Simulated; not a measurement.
# TiO2 (anatase type): the dielectric function from several functionals

How does TiO2 (anatase type) absorb light if electrons and holes don't interact? The runs, in order: HSE06 for the gap; optics with PBE on 8×8×8; optics with r2SCAN on 8×8×8; optics with LDA on 8×8×8; optics with PBE and scissors to the HSE06 gap on 8×8×8.

Computed with an electronic-structure code (plane waves, PAW; no local fields, no excitons, unless a step's input says otherwise).

1 further run of the same task is left out (it didn't finish).

### 1 The system as given

Symmetry: I4_1/amd, No. 141, tetragonal system. Conventional cell: a = 3.778 Å, b = 3.778 Å, c = 9.583 Å, α = 90.00°, β = 90.00°, γ = 90.00°. Ti (site symmetry -4m2) is surrounded by 6 O at 1.93 to 1.99 Å. O (site symmetry 2mm) is surrounded by 3 Ti at 1.93 to 1.99 Å.

As a file:

```cif
data_structure
_symmetry_space_group_name_H-M 'I4_1/amd:1'
_symmetry_Int_Tables_number 141
_cell_length_a 3.7778
_cell_length_b 3.7778
_cell_length_c 9.5834
_cell_angle_alpha 90.000
_cell_angle_beta 90.000
_cell_angle_gamma 90.000
_cell_volume 136.77
loop_
_atom_site_label
_atom_site_type_symbol
_atom_site_symmetry_multiplicity
_atom_site_Wyckoff_symbol
_atom_site_fract_x
_atom_site_fract_y
_atom_site_fract_z
_atom_site_occupancy
Ti1 Ti 4 a 0.00000 0.50000 0.25000 1
O1 O 8 e 0.00000 0.50000 0.04271 1
```

The cell was relaxed beforehand with r2SCAN; those runs aren't shown. No spin polarisation is used; should the compound be magnetic, its bands and low-energy spectrum would differ.

### 2 A hybrid for the gap

input.yaml

```yaml
crystal:
  lattice:
    - [-1.888898814, 1.888898814, 4.7917154373]
    - [1.888898814, -1.888898814, 4.7917154373]
    - [1.888898814, 1.888898814, -4.7917154373]
  atoms:
    - { symbol: Ti, position: [0.75, 0.25, 0.5] }
    - { symbol: Ti, position: [0.0, 0.0, 0.0] }
    - { symbol: O, position: [0.5427139635, 0.0427139635, 0.5] }
    - { symbol: O, position: [0.7927139635, 0.7927139635, 0.0] }
    - { symbol: O, position: [0.2072860365, 0.2072860365, 0.0] }
    - { symbol: O, position: [0.9572860365, 0.4572860365, 0.5] }
kpoints:
  mp_grid: { grid: [4, 4, 4] }
  band_path:
    path:
      - [0.0, 0.0, 0.0]
      - [0.0, 0.0, 0.5]
      - [0.25, 0.25, 0.25]
      - [0.0, 0.5, 0.0]
      - [0.5, 0.5, -0.5]
      - [0.2888485987, 0.7111514013, -0.2888485987]
      - [-0.2888485987, 0.2888485987, 0.2888485987]
      - [-0.0776971975, 0.0776971975, 0.5]
      - [0.5, 0.5, -0.0776971975]
      - [0.0, 0.0, 0.4375]
      - [0.3, 0.3, -0.3]
    npoints: 1
hamiltonian:
  xc: hse06
scf:
  occupations: { method: fixed }
  n_extra_bands: 5
output:
  forces: true
  stress: true
  eigenvalues: true
```

On the command line:

```sh
dft run input.yaml --threads 4 --pin off --max-ram 5529MiB --backend cpu --events-out ev --progress --plain --runs-dir out
```

After this run come: Optics, PBE; Optics, r2SCAN; Optics, LDA; Optics, PBE with a scissors shift.

**Question.** What will the summary of the whole plan be? Wanted: ε∞, PBE; ε∞, r2SCAN; ε∞, LDA; tallest peak of ε₂, PBE; tallest peak of ε₂, r2SCAN; tallest peak of ε₂, LDA; HSE06 direct gap.

As calculated:

```
                                  quantity                     value
                                   ε∞, PBE  6.93 (xx, yy), 6.54 (zz)
                                ε∞, r2SCAN  6.14 (xx, yy), 5.87 (zz)
                                   ε∞, LDA  7.16 (xx, yy), 6.75 (zz)
                ε∞, PBE + 1.52 eV scissors  5.65 (xx, yy), 5.42 (zz)
                   tallest peak of ε₂, PBE           11.2 at 4.20 eV
                tallest peak of ε₂, r2SCAN           10.1 at 4.60 eV
                   tallest peak of ε₂, LDA           11.5 at 4.15 eV
tallest peak of ε₂, PBE + 1.52 eV scissors           11.1 at 5.75 eV
                          HSE06 direct gap                   3.99 eV
```

What this shows: From LDA to PBE + 1.52 eV scissors the direct gap grows from 2.38 to 3.99 eV, and ε∞ goes from 7.02 to 5.57 (mean of the axes): a wider gap screens less. The response is anisotropic: with PBE ε∞ is 6.93 (xx, yy), 6.54 (zz). Local fields and excitons are left out: both change ε∞, and without excitons the onset lacks its lines.

Timing: 5 timed runs behind this (inputs of 6 atoms) needed 44 to 73 s of wall time each (median 49 s), on 4 threads of Arm Neoverse V2. Of these: HSE06 single point, 44 s. The hosts were shared with other jobs. The program was a development build.
